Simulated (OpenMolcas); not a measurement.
# AlClOF (SMILES [O][Al]([F])[Cl]): a first try and a second

Wanted: energy and one-electron properties of AlClOF, UO3LYP/ANO-S-VTZP (fermi aufbau 0, population LoProp).

The results are computed with OpenMolcas 26.06.

5 further runs of the same task are left out: 1 that didn't finish, 4 set aside as unsound or not needed.

### Step 1. Starting point

AlClOF has 4 atoms, charge 0, and is taken as a doublet. SMILES: `[O][Al]([F])[Cl]`. Geometry: relaxed at PBE0-D4/def2-TZVP.

Bond lengths: O1–Al2 1.724 Å, Al2–F3 1.632 Å, Al2–Cl4 2.063 Å. Angles: O1–Al2–F3 118.6°, O1–Al2–Cl4 118.4°, F3–Al2–Cl4 122.9°.

### Step 2. Try one

The input, job.inp:

```
* AlClFO Kohn-Sham DFT

&GATEWAY
 Coord
 4
 angstrom
 O        0.993300       0.591700       1.294800
 Al       0.061900      -0.095200       0.016700
 F        0.278100      -1.671200      -0.348900
 Cl      -1.277700       1.114400      -0.982900
 Basis = ANO-S-VTZP
 Group = NoSym

&SEWARD

&SCF
 UHF
 Spin = 2
 KSDFT = O3LYP
 Thresholds = 0.01 0.1 0.1 1
 PrOrbitals = 1 1

&LOPROP
```

On the command line:

```console
$ export MOLCAS_MEM=1860
$ pymolcas job.inp > job.log
```

Log:

```text
--- Start Module: gateway ---
[...]
--- Stop Module: gateway /rc=_RC_ALL_IS_WELL_ ---
[...]
      Basis functions          100
[...]
--- Start Module: scf ---
[...]
       Convergence after   7 Iterations
[...]
::    Total KS-DFT energy                            -877.8028106716
[...]
--- Stop Module: scf /rc=_RC_ALL_IS_WELL_ ---
[...]
--- Start Module: loprop ---
[...]
       Convergence after   3 Iterations
[...]
::    Total KS-DFT energy                            -877.8033452883
[...]
       Convergence after   2 Iterations
[...]
::    Total KS-DFT energy                            -877.8039632842
[...]
       Convergence after   2 Iterations
[...]
::    Total KS-DFT energy                            -877.8037695299
[...]
       Convergence after   2 Iterations
[...]
::    Total KS-DFT energy                            -877.8036943283
[...]
       Convergence after   2 Iterations
[...]
::    Total KS-DFT energy                            -877.8040559668
[...]
      Total spin, S                                     0.5024964524
[...]
      Total electronic charge=   47.000000
      Total            charge=   -0.000000
[...]
      Dipole Moment (debye):
      Origin of the operator (angstrom)=   -0.2253    0.1456   -0.2046
                   X= -4.8927E-01               Y=  1.8496E-01               Z= -5.1399E-01           Total=  7.3333E-01
      Quadrupole Moment (debye*angstrom):
[...]
--- Stop Module: loprop /rc=_RC_ALL_IS_WELL_ ---
[...]
```

Run time: 33 s. Hardware: 1 thread of Intel Xeon Platinum 8275CL at 3.00GHz (Skylake/Cascade Lake), shared host; peak memory 0.56 GiB.

### Step 3. What went wrong

The run finished; that doesn't make the result usable.

The cause is that the convergence setting is far too loose.

### Step 4. Try two

job.inp: that of step 2 with these lines changed.

```diff
@@ -1,3 +1 @@
-* AlClFO Kohn-Sham DFT
-
 &GATEWAY
@@ -19,4 +17,4 @@
  KSDFT = O3LYP
- Thresholds = 0.01 0.1 0.1 1
- PrOrbitals = 1 1
+ Fermi = 0
+ PrOrbitals = 0
```

On the command line:

```console
$ export MOLCAS_MEM=1860
$ pymolcas job.inp > job.log
```

Log:

```text
--- Start Module: gateway ---
[...]
--- Stop Module: gateway /rc=_RC_ALL_IS_WELL_ ---
[...]
      Basis functions          100
[...]
--- Start Module: scf ---
[...]
       Convergence after  17 Iterations
[...]
::    Total KS-DFT energy                            -877.8038962903
[...]
      Total electronic charge=   47.000000
      Total            charge=   -0.000000
[...]
--- Stop Module: scf /rc=_RC_ALL_IS_WELL_ ---
[...]
--- Start Module: loprop ---
[...]
       Convergence after  11 Iterations
[...]
::    Total KS-DFT energy                            -877.8037292291
[...]
      Dipole Moment (debye):
      Origin of the operator (angstrom)=   -0.2253    0.1456   -0.2046
                   X= -4.9381E-01               Y=  1.7392E-01               Z= -5.5203E-01           Total=  7.6081E-01
      Quadrupole Moment (debye*angstrom):
[...]
--- Stop Module: loprop /rc=_RC_ALL_IS_WELL_ ---
[...]
```

Wall time 92 s (1 thread of Intel Xeon Platinum 8275CL at 3.00GHz (Skylake/Cascade Lake), shared host); peak memory 0.56 GiB.

Atomic charges (e):

```
atom  Mulliken  program's own
  O1    -0.438         -0.506
 Al2    +1.298         +1.413
  F3    -0.511         -0.576
 Cl4    -0.349         -0.331
```

### Step 5. Summary of results

At UO3LYP/ANO-S-VTZP (fermi aufbau 0, population LoProp):

| quantity | value |
| --- | --- |
| total energy | -877.80390 Eh |
| dipole moment | 0.68 D |
| HOMO energy (highest over α and β) | -8.65 eV |
| LUMO energy (lowest over α and β) | -6.03 eV |
| ⟨S²⟩ | 0.755 |
| mean static polarisability | 38.2 bohr³ |

What this shows: The first attempt's energy was +0.030 eV off this one.
